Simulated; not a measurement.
# H7NOSiSn: two torsions

A grid of calculations on H7NOSiSn, SMILES N[SiH](O)[SnH3], to see where the energy is lowest and how it rises around there.

Computed with an electronic-structure code. Level: RKS PBE-D4/def2-SVP.

### Step 1. Starting geometry

SMILES `N[SiH](O)[SnH3]`, 11 atoms, charge 0, spin multiplicity 1.

Atoms are counted from 1 here; the program's logs count them from 0.

Bond lengths: N1–Si2 1.730 Å, N1–H5 1.023 Å, N1–H6 1.023 Å, Si2–O3 1.692 Å, Si2–Sn4 2.590 Å, Si2–H7 1.508 Å, O3–H8 0.974 Å, Sn4–H9 1.731 Å, Sn4–H10 1.736 Å, Sn4–H11 1.734 Å. Angles: Si2–N1–H5 119.2°, Si2–N1–H6 119.6°, H5–N1–H6 110.6°, N1–Si2–O3 111.3°, N1–Si2–Sn4 107.3°, N1–Si2–H7 105.8°, O3–Si2–Sn4 109.2°, O3–Si2–H7 111.2°, Sn4–Si2–H7 112.0°, Si2–O3–H8 114.9°, Si2–Sn4–H9 112.9°, Si2–Sn4–H10 112.4°, Si2–Sn4–H11 110.4°, H9–Sn4–H10 107.1°, H9–Sn4–H11 107.2°, H10–Sn4–H11 106.5°.

Coordinates:

```xyz
11
H7NOSiSn
N    -1.29032    1.30535   -0.59081
Si    0.31301    0.76974   -0.22162
O     1.20934    0.49852   -1.63139
Sn    0.10004   -1.45013    1.09494
H    -1.44461    2.28701   -0.83529
H    -1.91564    0.69819   -1.12659
H     0.92961    1.86372    0.61336
H     2.04290    0.01259   -1.50087
H    -0.42085   -1.21647    2.72938
H     1.59538   -2.32906    1.15705
H    -1.05347   -2.49646    0.33243
```

This geometry comes from a loose relaxation at PBE in a small basis, which is not shown.

### Step 2. Geometry optimisation

The input, input.yaml:

```yaml
crystal:
  periodic: [false, false, false]
  atoms:
    - { symbol: "N", position_ang: [-1.29032, 1.305348, -0.590806] }
    - { symbol: Si, position_ang: [0.313011, 0.76974, -0.221621] }
    - { symbol: O, position_ang: [1.209344, 0.498525, -1.631385] }
    - { symbol: Sn, position_ang: [0.100043, -1.450126, 1.094937] }
    - { symbol: H, position_ang: [-1.444609, 2.287015, -0.835288] }
    - { symbol: H, position_ang: [-1.915643, 0.698186, -1.12659] }
    - { symbol: H, position_ang: [0.929615, 1.863717, 0.613359] }
    - { symbol: H, position_ang: [2.042904, 0.012585, -1.500874] }
    - { symbol: H, position_ang: [-0.420855, -1.216472, 2.729384] }
    - { symbol: H, position_ang: [1.595382, -2.329056, 1.157055] }
    - { symbol: H, position_ang: [-1.053472, -2.496463, 0.33243] }
basis:
  gaussian: { orbitals: def2-SVP }
hamiltonian:
  xc: pbe
  dispersion: d4
output:
  forces: true
relax:
  f_tol: 0.003
  max_steps: 120
```

Launch:

```bash
$ dft run input.yaml --threads 1 --pin off --max-ram 2560MiB --backend cpu --events-out ev --progress --plain --runs-dir out
```

The log of the run, cut to the lines that bear on the results:

```text
Warning: RAYON_NUM_THREADS=1 ignored (pool sized by the plan → 1); use --threads N
[...]
Functional definition: PBE
[...]
1208 factors; their error is unknown
[...]
mean field -17347.56528635 eV, -637.5112656711 hartree, gradient 6.2e-5 eV, S^2 0.000000; 0 other end points of the search recorded, 0 dependent functions left out
[...]
reference -17347.56533294 eV, -637.5112673834 hartree; 29, 29 occupied and 78, 78 virtual orbitals, 1208 factors
relax step   1: F+E_penalty+E_count = -17347.80190443 eV  Δ(F+E_penalty+E_count) = +0.000e0 eV  max|allowed force component| = 2.435e-2 eV/Å  Δτ_max = 0.0000 Å  (27 SCF iters, accepted)
[...]
relax step   4: F+E_penalty+E_count = -17347.80207560 eV  Δ(F+E_penalty+E_count) = -2.914e-5 eV  max|allowed force component| = 1.356e-2 eV/Å  Δτ_max = 0.0042 Å  (21 SCF iters, accepted)
[...]
relax step   7: F+E_penalty+E_count = -17347.80217698 eV  Δ(F+E_penalty+E_count) = -2.639e-5 eV  max|allowed force component| = 9.185e-3 eV/Å  Δτ_max = 0.0134 Å  (29 SCF iters, accepted)
[...]
relax step  10: F+E_penalty+E_count = -17347.80221484 eV  Δ(F+E_penalty+E_count) = -7.665e-6 eV  max|allowed force component| = 8.252e-3 eV/Å  Δτ_max = 0.0036 Å  (21 SCF iters, accepted)
[...]
relax step  11: F+E_penalty+E_count = -17347.80221839 eV  Δ(F+E_penalty+E_count) = -3.550e-6 eV  max|allowed force component| = 4.960e-3 eV/Å  Δτ_max = 0.0014 Å  (19 SCF iters, accepted)
[...]
relax step  12: F+E_penalty+E_count = -17347.80222307 eV  Δ(F+E_penalty+E_count) = -4.680e-6 eV  max|allowed force component| = 2.797e-3 eV/Å  Δτ_max = 0.0046 Å  (23 SCF iters, accepted)
1208 factors; their error is unknown
[...]
mean field -17347.56548994 eV, -637.5112731530 hartree, gradient 7.7e-6 eV, S^2 0.000000; 1 other end points of the search recorded, 0 dependent functions left out
[...]
reference -17347.56553663 eV, -637.5112748689 hartree; 29, 29 occupied and 78, 78 virtual orbitals, 1208 factors
Total energy: -17347.80226976 eV, -637.5199746510 hartree
Atom 0 at    -1.290008     1.293974    -0.600120 Å, force    -0.002797    -0.000188     0.001308 eV/Å
Atom 1 at     0.314963     0.771514    -0.221474 Å, force     0.001553    -0.000749     0.001247 eV/Å
Atom 2 at     1.227372     0.504369    -1.621436 Å, force     0.000687     0.000881    -0.001696 eV/Å
Atom 3 at     0.095708    -1.447517     1.094979 Å, force    -0.000057     0.000909     0.000413 eV/Å
Atom 4 at    -1.454157     2.271398    -0.854528 Å, force     0.000881     0.000997    -0.000432 eV/Å
Atom 5 at    -1.914756     0.674684    -1.121839 Å, force    -0.000386    -0.001041    -0.000995 eV/Å
Atom 6 at     0.917498     1.871556     0.615574 Å, force     0.000812     0.000411    -0.000421 eV/Å
Atom 7 at     2.072562     0.040386    -1.483042 Å, force    -0.000619    -0.000312     0.001331 eV/Å
Atom 8 at    -0.382891    -1.215431     2.742343 Å, force    -0.000186     0.000432     0.000437 eV/Å
Atom 9 at     1.575271    -2.355324     1.116019 Å, force     0.000428    -0.000565    -0.000597 eV/Å
Atom 10 at    -1.096162    -2.466609     0.354124 Å, force    -0.000315    -0.000775    -0.000595 eV/Å
Dipole moment:     0.006076     0.165514    -0.180862 e Å
```

Wall time 50 s (1 thread of Arm Neoverse V2, shared host); peak memory 0.15 GiB.

Step by step:

| step | energy from step 1 (eV) | largest force component (eV/Å) |
| --- | --- | --- |
| 1 | 0.0000 | 0.0243 |
| 2 | -0.0001 | 0.0155 |
| 3 | -0.0001 | 0.0105 |
| 4 | -0.0002 | 0.0136 |
| 5 | -0.0002 | 0.0202 |
| 6 | -0.0002 | 0.0184 |
| 7 | -0.0003 | 0.0092 |
| 8 | -0.0003 | 0.0069 |
| 9 | -0.0003 | 0.0102 |
| 10 | -0.0003 | 0.0083 |
| 11 | -0.0003 | 0.0050 |
| 12 | -0.0003 | 0.0028 |

Distances of close pairs at the start and the end, largest changes first:

| bond | before (Å) | after (Å) | change (Å) |
| --- | --- | --- | --- |
| N1–Si2 | 1.730 | 1.730 | -0.000 |
| O3–H8 | 0.974 | 0.974 | +0.000 |
| Sn4–H10 | 1.736 | 1.736 | +0.000 |
| N1–H6 | 1.023 | 1.023 | -0.000 |
| Sn4–H11 | 1.734 | 1.734 | +0.000 |
| Si2–Sn4 | 2.590 | 2.589 | -0.000 |
| Si2–O3 | 1.692 | 1.692 | -0.000 |
| Sn4–H9 | 1.731 | 1.731 | -0.000 |

### Step 3. The grid

The axes are (1) dihedral H5–N1–Si2–Sn4: 10 values from −180 to 144 °, periodic; (2) dihedral Sn4–Si2–O3–H8: 10 values from −180 to 144 °, periodic.

Nothing else is relaxed (all other coordinates rigid). Energies count from the relaxed molecule at the same level. Points are written as (first, second).

Below, 3 of the grid's runs; all are launched alike.

### Step 4. Grid point (144°, 0°)

The input, input.yaml:

```yaml
crystal:
  periodic: [false, false, false]
  atoms:
    - { symbol: "N", position_ang: [-1.290008, 1.293974, -0.60012] }
    - { symbol: Si, position_ang: [0.314963, 0.771514, -0.221474] }
    - { symbol: O, position_ang: [1.070911, 0.067064, -1.561639] }
    - { symbol: Sn, position_ang: [0.110477, -0.986025, 1.66915] }
    - { symbol: H, position_ang: [-1.454157, 2.271398, -0.854528] }
    - { symbol: H, position_ang: [-1.914756, 0.674684, -1.121839] }
    - { symbol: H, position_ang: [1.052867, 2.007063, 0.228756] }
    - { symbol: H, position_ang: [1.320383, -0.868171, -1.452659] }
    - { symbol: H, position_ang: [-0.191951, -0.281738, 3.221325] }
    - { symbol: H, position_ang: [1.535794, -1.965262, 1.821565] }
    - { symbol: H, position_ang: [-1.199516, -2.072655, 1.335795] }
basis:
  gaussian: { orbitals: def2-SVP }
hamiltonian:
  xc: pbe
  dispersion: d4
output:
  forces: true
```

Launch:

```bash
$ dft run input.yaml --threads 1 --pin off --max-ram 2560MiB --backend cpu --events-out ev --progress --plain --runs-dir out
```

The log of the run, cut to the lines that bear on the results:

```text
Warning: RAYON_NUM_THREADS=1 ignored (pool sized by the plan → 1); use --threads N
[...]
[... 1 set-up line as earlier in the session ...]
[...]
1208 factors; their error is unknown
[...]
mean field -17347.52809935 eV, -637.5098990742 hartree, gradient 5.9e-5 eV, S^2 0.000000; 0 other end points of the search recorded, 0 dependent functions left out
[...]
reference -17347.52814511 eV, -637.5099007557 hartree; 29, 29 occupied and 78, 78 virtual orbitals, 1208 factors
Total energy: -17347.76529603 eV, -637.5186158913 hartree
Atom 0 at    -1.290008     1.293974    -0.600120 Å, force    -0.134631     0.250297    -0.002761 eV/Å
Atom 1 at     0.314963     0.771514    -0.221474 Å, force    -0.004272    -0.124427    -0.047945 eV/Å
Atom 2 at     1.070911     0.067064    -1.561639 Å, force     0.121360    -0.062974     0.065096 eV/Å
Atom 3 at     0.110477    -0.986025     1.669150 Å, force     0.056238    -0.021471     0.008225 eV/Å
Atom 4 at    -1.454157     2.271398    -0.854528 Å, force     0.004022    -0.025991    -0.024215 eV/Å
Atom 5 at    -1.914756     0.674684    -1.121839 Å, force    -0.029944    -0.021962     0.063076 eV/Å
Atom 6 at     1.052867     2.007063     0.228756 Å, force    -0.037879    -0.063398    -0.058274 eV/Å
Atom 7 at     1.320383    -0.868171    -1.452659 Å, force     0.028840     0.099816     0.000935 eV/Å
Atom 8 at    -0.191951    -0.281738     3.221325 Å, force    -0.003564     0.008461    -0.027826 eV/Å
Atom 9 at     1.535794    -1.965262     1.821565 Å, force     0.004906    -0.033798     0.024141 eV/Å
Atom 10 at    -1.199516    -2.072655     1.335795 Å, force    -0.005078    -0.004554    -0.000452 eV/Å
Dipole moment:    -0.162648     0.036759    -0.232423 e Å
```

It took 3.6 s on 1 thread of Arm Neoverse V2, shared host; peak memory 0.14 GiB.

Energy on the map's scale: 3.6 kJ/mol.

### Step 5. The run at (144°, −36°)

input.yaml: that of step 4 with these lines changed.

```diff
@@ -10,3 +10,3 @@
     - { symbol: H, position_ang: [1.052867, 2.007063, 0.228756] }
-    - { symbol: H, position_ang: [1.320383, -0.868171, -1.452659] }
+    - { symbol: H, position_ang: [1.770104, -0.577766, -1.351635] }
     - { symbol: H, position_ang: [-0.191951, -0.281738, 3.221325] }
```

Launch:

```bash
$ dft run input.yaml --threads 1 --pin off --max-ram 2560MiB --backend cpu --events-out ev --progress --plain --runs-dir out
```

The log of the run, cut to the lines that bear on the results:

```text
Warning: RAYON_NUM_THREADS=1 ignored (pool sized by the plan → 1); use --threads N
[...]
[... 1 set-up line as earlier in the session ...]
[...]
1208 factors; their error is unknown
[...]
mean field -17347.54716779 eV, -637.5105998264 hartree, gradient 6.2e-5 eV, S^2 0.000000; 0 other end points of the search recorded, 0 dependent functions left out
[...]
reference -17347.54721421 eV, -637.5106015324 hartree; 29, 29 occupied and 78, 78 virtual orbitals, 1208 factors
Total energy: -17347.78391915 eV, -637.5193002785 hartree
Atom 0 at    -1.290008     1.293974    -0.600120 Å, force    -0.016983     0.128503    -0.104918 eV/Å
Atom 1 at     0.314963     0.771514    -0.221474 Å, force     0.092133    -0.035736     0.007734 eV/Å
Atom 2 at     1.070911     0.067064    -1.561639 Å, force    -0.038640    -0.005195     0.004709 eV/Å
Atom 3 at     0.110477    -0.986025     1.669150 Å, force     0.032618    -0.033250    -0.021657 eV/Å
Atom 4 at    -1.454157     2.271398    -0.854528 Å, force     0.032504    -0.032446    -0.036024 eV/Å
Atom 5 at    -1.914756     0.674684    -1.121839 Å, force    -0.042070    -0.033217     0.071324 eV/Å
Atom 6 at     1.052867     2.007063     0.228756 Å, force    -0.058160     0.012615     0.051301 eV/Å
Atom 7 at     1.770104    -0.577766    -1.351635 Å, force    -0.018710     0.018148     0.009101 eV/Å
Atom 8 at    -0.191951    -0.281738     3.221325 Å, force    -0.001788     0.009498    -0.009481 eV/Å
Atom 9 at     1.535794    -1.965262     1.821565 Å, force     0.015449    -0.031561     0.025050 eV/Å
Atom 10 at    -1.199516    -2.072655     1.335795 Å, force     0.003647     0.002642     0.002859 eV/Å
Dipole moment:    -0.041738     0.117929    -0.222249 e Å
```

Wall time 3.5 s (1 thread of Arm Neoverse V2, shared host); peak memory 0.13 GiB.

That is 1.8 kJ/mol from the zero.

### Step 6. The run at (−72°, 36°)

The input, input.yaml:

```yaml
crystal:
  periodic: [false, false, false]
  atoms:
    - { symbol: "N", position_ang: [-1.290008, 1.293974, -0.60012] }
    - { symbol: Si, position_ang: [0.314963, 0.771514, -0.221474] }
    - { symbol: O, position_ang: [1.073931, 1.83037, 0.85859] }
    - { symbol: Sn, position_ang: [1.638032, 0.723517, -2.446874] }
    - { symbol: H, position_ang: [-1.454157, 2.271398, -0.854528] }
    - { symbol: H, position_ang: [-1.914756, 0.674684, -1.121839] }
    - { symbol: H, position_ang: [0.167296, -0.602694, 0.381466] }
    - { symbol: H, position_ang: [1.469357, 2.622863, 0.453162] }
    - { symbol: H, position_ang: [1.25879, -0.647772, -3.433014] }
    - { symbol: H, position_ang: [3.355945, 0.713613, -2.197192] }
    - { symbol: H, position_ang: [1.285144, 2.140517, -3.382584] }
basis:
  gaussian: { orbitals: def2-SVP }
hamiltonian:
  xc: pbe
  dispersion: d4
output:
  forces: true
```

Launch:

```bash
$ dft run input.yaml --threads 1 --pin off --max-ram 2560MiB --backend cpu --events-out ev --progress --plain --runs-dir out
```

The log of the run, cut to the lines that bear on the results:

```text
Warning: RAYON_NUM_THREADS=1 ignored (pool sized by the plan → 1); use --threads N
[...]
[... 1 set-up line as earlier in the session ...]
[...]
1208 factors; their error is unknown
[...]
mean field -17347.41270412 eV, -637.5056583777 hartree, gradient 5.6e-5 eV, S^2 0.000000; 0 other end points of the search recorded, 0 dependent functions left out
[...]
reference -17347.41274973 eV, -637.5056600538 hartree; 29, 29 occupied and 78, 78 virtual orbitals, 1208 factors
Total energy: -17347.65077310 eV, -637.5144072516 hartree
Atom 0 at    -1.290008     1.293974    -0.600120 Å, force    -0.406706     0.251743     0.184569 eV/Å
Atom 1 at     0.314963     0.771514    -0.221474 Å, force     0.193781     0.031120    -0.137352 eV/Å
Atom 2 at     1.073931     1.830370     0.858590 Å, force    -0.212886    -0.213278    -0.076867 eV/Å
Atom 3 at     1.638032     0.723517    -2.446874 Å, force     0.307682    -0.068243     0.133824 eV/Å
Atom 4 at    -1.454157     2.271398    -0.854528 Å, force    -0.005077    -0.035845    -0.087752 eV/Å
Atom 5 at    -1.914756     0.674684    -1.121839 Å, force    -0.040087    -0.028320     0.064066 eV/Å
Atom 6 at     0.167296    -0.602694     0.381466 Å, force     0.166166     0.156434     0.071415 eV/Å
Atom 7 at     1.469357     2.622863     0.453162 Å, force    -0.000728    -0.113710     0.012230 eV/Å
Atom 8 at     1.258790    -0.647772    -3.433014 Å, force    -0.036218     0.001697    -0.035699 eV/Å
Atom 9 at     3.355945     0.713613    -2.197192 Å, force     0.060412    -0.004684    -0.107002 eV/Å
Atom 10 at     1.285144     2.140517    -3.382584 Å, force    -0.026341     0.023086    -0.021433 eV/Å
Dipole moment:    -0.280383     0.249059    -0.130985 e Å
```

Run time: 3.6 s. Hardware: 1 thread of Arm Neoverse V2, shared host; peak memory 0.14 GiB.

That is 14.6 kJ/mol from the zero.

### Step 7. All points together

100 points were computed. Energies in kJ/mol, from the relaxed molecule at the same level:

| dihedral Sn4–Si2–O3–H8 (°) ↓, dihedral H5–N1–Si2–Sn4 (°) → | −180 | −144 | −108 | −72 | −36 | 0 | 36 | 72 | 108 | 144 |
| --- | --- | --- | --- | --- | --- | --- | --- | --- | --- | --- |
| 144 | 9.7 | 23.9 | 27.4 | 14.7 | 5.8 | 11.1 | 22.6 | 29.1 | 21.2 | 8.2 |
| 108 | 8.9 | 21.9 | 29.2 | 19.3 | 8.4 | 9.5 | 19.2 | 28.8 | 25.0 | 11.1 |
| 72 | 6.8 | 17.1 | 24.5 | 18.3 | 9.4 | 8.9 | 15.5 | 23.5 | 21.7 | 10.1 |
| 36 | 6.2 | 16.6 | 21.5 | 14.6 | 8.1 | 10.5 | 16.7 | 20.9 | 16.4 | 6.6 |
| 0 | 6.0 | 18.8 | 22.4 | 13.0 | 6.8 | 12.2 | 20.5 | 22.3 | 13.8 | 3.6 |
| −36 | 3.5 | 17.8 | 23.2 | 13.7 | 6.1 | 11.1 | 21.0 | 24.0 | 14.3 | 1.8 |
| −72 | 2.1 | 14.7 | 22.6 | 16.3 | 8.2 | 10.2 | 19.0 | 24.9 | 17.8 | 3.9 |
| −108 | 4.0 | 13.8 | 21.1 | 17.0 | 10.6 | 11.4 | 18.3 | 24.7 | 20.1 | 7.3 |
| −144 | 6.4 | 16.1 | 20.3 | 14.0 | 9.0 | 12.3 | 19.4 | 23.9 | 18.4 | 7.4 |
| −180 | 8.4 | 20.4 | 22.3 | 11.8 | 6.0 | 12.1 | 21.7 | 25.4 | 17.3 | 6.4 |

On the same grid, largest force on an atom (eV/Å):

```tsv
dihedral Sn4–Si2–O3–H8 (°) ↓, dihedral H5–N1–Si2–Sn4 (°) →	−180	−144	−108	−72	−36	0	36	72	108	144
144	0.42	0.56	0.68	0.64	0.45	0.49	0.63	0.71	0.62	0.46
108	0.41	0.58	0.68	0.64	0.45	0.50	0.64	0.74	0.59	0.44
72	0.52	0.63	0.66	0.59	0.44	0.54	0.73	0.71	0.56	0.45
36	0.48	0.60	0.61	0.51	0.39	0.51	0.70	0.66	0.51	0.42
0	0.32	0.43	0.59	0.48	0.25	0.37	0.55	0.64	0.44	0.28
−36	0.14	0.35	0.64	0.55	0.24	0.24	0.50	0.70	0.44	0.17
−72	0.17	0.39	0.67	0.61	0.28	0.29	0.55	0.72	0.46	0.11
−108	0.27	0.45	0.63	0.58	0.30	0.35	0.61	0.67	0.46	0.22
−144	0.42	0.47	0.61	0.57	0.41	0.45	0.59	0.64	0.54	0.42
−180	0.47	0.54	0.65	0.60	0.48	0.51	0.58	0.67	0.60	0.48
```

The dipole moment (D) at each point:

```
dihedral Sn4–Si2–O3–H8 (°) ↓, dihedral H5–N1–Si2–Sn4 (°) →  −180  −144  −108   −72   −36     0    36    72   108   144
                                                       144  3.00  2.83  2.90  2.93  2.90  2.82  2.89  3.31  3.62  3.42
                                                       108  3.04  2.96  2.99  2.95  2.85  2.74  2.78  3.15  3.46  3.34
                                                        72  2.62  2.64  2.64  2.53  2.39  2.24  2.23  2.57  2.88  2.80
                                                        36  1.96  2.07  2.07  1.91  1.76  1.58  1.46  1.75  2.08  2.04
                                                         0  1.31  1.47  1.44  1.27  1.19  1.03  0.80  1.09  1.45  1.37
                                                       −36  0.90  0.90  0.80  0.67  0.81  0.85  0.78  1.13  1.44  1.23
                                                       −72  1.31  1.00  0.87  0.92  1.20  1.39  1.53  1.89  2.11  1.82
                                                      −108  1.97  1.61  1.55  1.66  1.88  2.04  2.24  2.62  2.83  2.52
                                                      −144  2.39  2.08  2.09  2.20  2.34  2.43  2.61  3.03  3.27  2.95
                                                      −180  2.70  2.45  2.52  2.61  2.65  2.65  2.77  3.21  3.50  3.22
```


### Step 8. Summary of results

```
                       quantity                                                                   value
                   lowest point                                                (144°, −36°), 1.8 kJ/mol
         highest computed point                             (−108°, 108°), 27.4 kJ/mol above the lowest
largest force on an atom (eV/Å)   0.11 at (144°, −72°) to 0.74 at (72°, 108°); 0.17 at the lowest point
              dipole moment (D)  0.67 at (−72°, −36°) to 3.62 at (108°, 144°); 1.23 at the lowest point
        time for the whole task                                         12 min on 1 thread, shared host
```

The lowest computed point is at (144°, −36°), 1.8 kJ/mol from the relaxed molecule at the same level. There are further wells near (−36°, 144°) (4.0 kJ/mol above the lowest at that grid point); (−36°, −36°) (4.3 kJ/mol above the lowest at that grid point). The highest computed point, (−108°, 108°), lies 27.4 kJ/mol above the lowest. On the interpolated surface the easiest way out of the lowest well to its copy in the next cell or period passes a barrier of about 7.6 kJ/mol. Round the minimum the valley is somewhat tilted: raising dihedral H5–N1–Si2–Sn4 shifts the best value of dihedral Sn4–Si2–O3–H8 downwards (coupling k₁₂/√(k₁₁k₂₂) about 0.4).
